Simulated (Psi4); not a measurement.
# One shape, several levels: CH2BNO (SMILES BN=C=O)

Aim: a comparison of 3 runs (MP2/6-31G*, REMP2/def2-SVP, REMP2/6-31G**) of CH2BNO. 

Program for the calculation: Psi4 1.11.

3 further runs of the same task are left out: 2 that didn't finish, 1 set aside as unsound or not needed.

## 1. The system as given

CH2BNO has 6 atoms, charge 0, and is taken as a singlet. As SMILES, `BN=C=O`. The coordinates come from a PBE0-D4/def2-TZVP relaxation.

Bond lengths: B1–N2 1.404 Å, N2–C3 1.196 Å, C3–O4 1.162 Å, B1–H5 1.195 Å, B1–H6 1.193 Å. Angles: B1–N2–C3 159.7°, N2–C3–O4 176.4°, N2–B1–H5 119.2°, N2–B1–H6 118.7°, H5–B1–H6 122.1°.

## 2. The energy at MP2/6-31G(d) (spherical functions) (run 1)

Contents of ch2bno.xyz:

```xyz
6
CH2BNO
B     -0.470000     0.955400    -0.144700
N      0.227000    -0.197800     0.250100
C      0.668900    -1.308900     0.214400
O      1.129200    -2.375400     0.245600
H     -1.048600     0.958600    -1.190700
H     -0.464500     1.904100     0.579200
```

Contents of ch2bno.py:

```python
import psi4

psi4.set_memory('1600 MB')
psi4.set_num_threads(1)
psi4.core.set_output_file('psi4.out', False)

with open('ch2bno.xyz') as f:
    atoms = ''.join(f.readlines()[2:])
geom = psi4.geometry('0 1\n' + atoms + 'symmetry c1\nno_reorient\nno_com')

options = {'basis': '6-31G*', 'reference': 'rhf', 'puream': True, 'e_convergence': 1e-09, 'd_convergence': 1e-08, 'scf_type': 'pk', 'num_frozen_docc': 4, 'mp2_type': 'conv'}
psi4.set_options(options)

result, w = psi4.energy('mp2', molecule=geom, return_wfn=True)
print(f'mp2 energy: {result:.10f} Eh')
```

The run is started by

```
$ python ch2bno.py
```

psi4.out:

```text
[...]
  Running in c1 symmetry.
[...]
  Nuclear repulsion =   89.940939657809565
[...]
  Multiplicity = 1
[...]
  Nalpha       = 14
  Nbeta        = 14
[...]
    Number of basis functions: 60
[...]
   @RHF iter   1:  -192.98321633303556   -9.74087e-01   7.29947e-03 DIIS/ADIIS
[...]
   @RHF iter  12:  -193.05738778047376   -1.13687e-11   8.40206e-09 DIIS
[...]
  @RHF Final Energy:  -193.05738778047376
   => Energetics <=
    Nuclear Repulsion Energy =             89.9409396578095652
    One-Electron Energy =                -439.9258125814390610
    Two-Electron Energy =                 156.9274851431557352
    Total Energy =                       -193.0573877804737606
[...]
 Multipole Moments:
 ------------------------------------------------------------------------------------
     Multipole            Electronic (a.u.)      Nuclear  (a.u.)        Total (a.u.)
 ------------------------------------------------------------------------------------
 L = 1.  Multiply by 2.5417464519 to convert [e a0] to [Debye]
 Dipole X            :        -20.6314811           20.3578306           -0.2736505
 Dipole Y            :         39.4048566          -38.9311928            0.4736638
 Dipole Z            :         -7.0686063            6.9294367           -0.1391696
 Magnitude           :                                                    0.5644556
[...]
	SCS-MP2 Total Energy (a.u.)        :  -193.55969701563490
	SOS-MP2 Total Energy (a.u.)        :  -193.51346349146800
	SCSN-MP2 Total Energy (a.u.)       :  -193.30150078807495
[...]
	SOS-PI-MP2 Total Energy (a.u.)     :  -193.58947610996705
[...]
	MP2 Total Energy (a.u.)            :  -193.57615144546963
[...]
```

Standard output:

```text
mp2 energy: -193.5761514455 Eh
```

Wall time 2.3 s (1 thread of Intel Xeon at 2.60GHz (Ice Lake), shared host); peak memory 0.24 GiB.

## 3. The energy at REMP2/def2-SVP (DKH2, density fitting, density fitting for correlation) (run 2)

ch2bno.xyz is that of step 2.

Contents of calc.py:

```python
import psi4

psi4.set_memory(1600000000)
psi4.set_num_threads(1)
psi4.set_output_file('ch2bno.out', False)

with open('ch2bno.xyz') as f:
    atoms = ''.join(f.readlines()[2:])
m = psi4.geometry('0 1\n' + atoms + '')

psi4.set_options({
    'basis': 'def2-SVP',
    'reference': 'rhf',
    'scf_type': 'df',
    'cc_type': 'df',
    'relativistic': 'dkh',
    'dkh_order': 2,
})

result = psi4.energy('remp2')
print(f'remp2 energy: {result:.10f} Eh')
```

The run is started by

```
$ python calc.py
```

ch2bno.out:

```text
[...]
  Running in c1 symmetry.
[...]
  Nuclear repulsion =   89.940939657809565
[...]
  Multiplicity = 1
[...]
  Nalpha       = 14
  Nbeta        = 14
[...]
    Number of basis functions: 66
[...]
   @DF-RHF iter   1:  -192.92701578076918   -9.57971e-01   6.75820e-03 DIIS/ADIIS
[...]
   @DF-RHF iter  12:  -193.00496422666234   -7.61702e-12   6.62618e-09 DIIS
[...]
    Orbital Energies [Eh]
    ---------------------
    Doubly Occupied:
       1A    -20.635289     2A    -15.603500     3A    -11.434040
       4A     -7.660687     5A     -1.467935     6A     -1.262910
       7A     -0.865387     8A     -0.734803     9A     -0.671406
      10A     -0.662322    11A     -0.612574    12A     -0.550106
      13A     -0.477525    14A     -0.428027
[...]
  @DF-RHF Final Energy:  -193.00496422666234
   => Energetics <=
    Nuclear Repulsion Energy =             89.9409396578095652
    One-Electron Energy =                -439.7587859438865507
    Two-Electron Energy =                 156.8128820594146475
    Total Energy =                       -193.0049642266623380
[...]
 Multipole Moments:
 ------------------------------------------------------------------------------------
     Multipole            Electronic (a.u.)      Nuclear  (a.u.)        Total (a.u.)
 ------------------------------------------------------------------------------------
 L = 1.  Multiply by 2.5417464519 to convert [e a0] to [Debye]
 Dipole X            :          1.0802618           -1.3441442           -0.2638824
 Dipole Y            :         -2.0263538            2.4843266            0.4579727
 Dipole Z            :          0.4323007           -0.5655838           -0.1332831
 Magnitude           :                                                    0.5451031
[...]
	DF-MP2 Total Energy (a.u.)         :  -193.55505330412268
[...]
```

Standard output:

```text
remp2 energy: -193.5701127703 Eh
```

Wall time 3.9 s (1 thread of Intel Xeon at 2.60GHz (Ice Lake), shared host); peak memory 0.22 GiB.

## 4. A single-point energy at REMP2/6-31G(d,p) (DKH3, density fitting for correlation, Cartesian functions) (run 3)

Contents of calc.dat:

```
memory 1600 MB

molecule mol {
  B     -0.470000     0.955400    -0.144700
  N      0.227000    -0.197800     0.250100
  C      0.668900    -1.308900     0.214400
  O      1.129200    -2.375400     0.245600
  H     -1.048600     0.958600    -1.190700
  H     -0.464500     1.904100     0.579200
  units angstrom
}

set {
  basis        6-31G**
  scf_type     direct
  freeze_core  true
  cc_type      df
  relativistic dkh
  dkh_order    3
}

energy('remp2')
```

The run is started by

```
$ psi4 -i calc.dat -o calc.out -n 1
```

calc.out:

```text
[...]
  Running in c1 symmetry.
[...]
  Nuclear repulsion =   89.940939657809565
[...]
  Multiplicity = 1
[...]
  Nalpha       = 14
  Nbeta        = 14
[...]
    Number of basis functions: 70
[...]
   @DF-RHF iter   1:  -193.08089159198570   -9.78872e-01   6.32898e-03 DIIS/ADIIS
[...]
   @RHF iter  20:  -193.15615377507112   -9.94760e-13   3.80031e-09 DIIS
[...]
    Orbital Energies [Eh]
    ---------------------
    Doubly Occupied:
       1A    -20.649832     2A    -15.608935     3A    -11.432670
       4A     -7.651266     5A     -1.481378     6A     -1.271361
       7A     -0.866403     8A     -0.733275     9A     -0.665677
      10A     -0.656484    11A     -0.613787    12A     -0.547274
      13A     -0.472209    14A     -0.424499
[...]
  @RHF Final Energy:  -193.15615377507112
   => Energetics <=
    Nuclear Repulsion Energy =             89.9409396578095652
    One-Electron Energy =                -440.0440911703542497
    Two-Electron Energy =                 156.9469977374735663
    Total Energy =                       -193.1561537750711182
[...]
 Multipole Moments:
 ------------------------------------------------------------------------------------
     Multipole            Electronic (a.u.)      Nuclear  (a.u.)        Total (a.u.)
 ------------------------------------------------------------------------------------
 L = 1.  Multiply by 2.5417464519 to convert [e a0] to [Debye]
 Dipole X            :          1.0672873           -1.3441442           -0.2768569
 Dipole Y            :         -2.0041452            2.4843266            0.4801814
 Dipole Z            :          0.4255090           -0.5655838           -0.1400748
 Magnitude           :                                                    0.5717035
[...]
	DF-MP2 Total Energy (a.u.)         :  -193.69466819433583
[...]
```

Run time: 5.4 s. Hardware: 1 thread of Intel Xeon at 2.60GHz (Ice Lake), shared host; peak memory 0.22 GiB.

## 5. Overview of the runs

| run | level | integrals | fitting correlation | energy (Eh) | HOMO energy (eV) | LUMO energy (eV) | HOMO–LUMO gap (eV) | wall time |
| --- | --- | --- | --- | --- | --- | --- | --- | --- |
| 1 | MP2/6-31G* (spherical functions) | pk | none | -193.576151 | -11.56 | 2.25 | 13.81 | 2.3 s |
| 2 | REMP2/def2-SVP (DKH2, density fitting, density fitting for correlation) | df | density fitting | -193.570113 | -11.65 | 1.91 | 13.55 | 3.9 s |
| 3 | REMP2/6-31G** (DKH3, density fitting for correlation, Cartesian functions) | direct | density fitting | -193.708950 | -11.55 | 2.25 | 13.80 | 5.4 s |

## 6. Summary of results

```
                                          quantity          value
                               run 3: total energy  -193.70895 Eh
        run 3: HOMO energy (Hartree–Fock orbitals)      -11.55 eV
        run 3: LUMO energy (Hartree–Fock orbitals)        2.25 eV
      run 3: HOMO–LUMO gap (Hartree–Fock orbitals)       13.80 eV
run 3: correlation energy (4 core orbitals frozen)     -552.8 mEh
```

All runs together took 12 s, the longest 5.4 s.
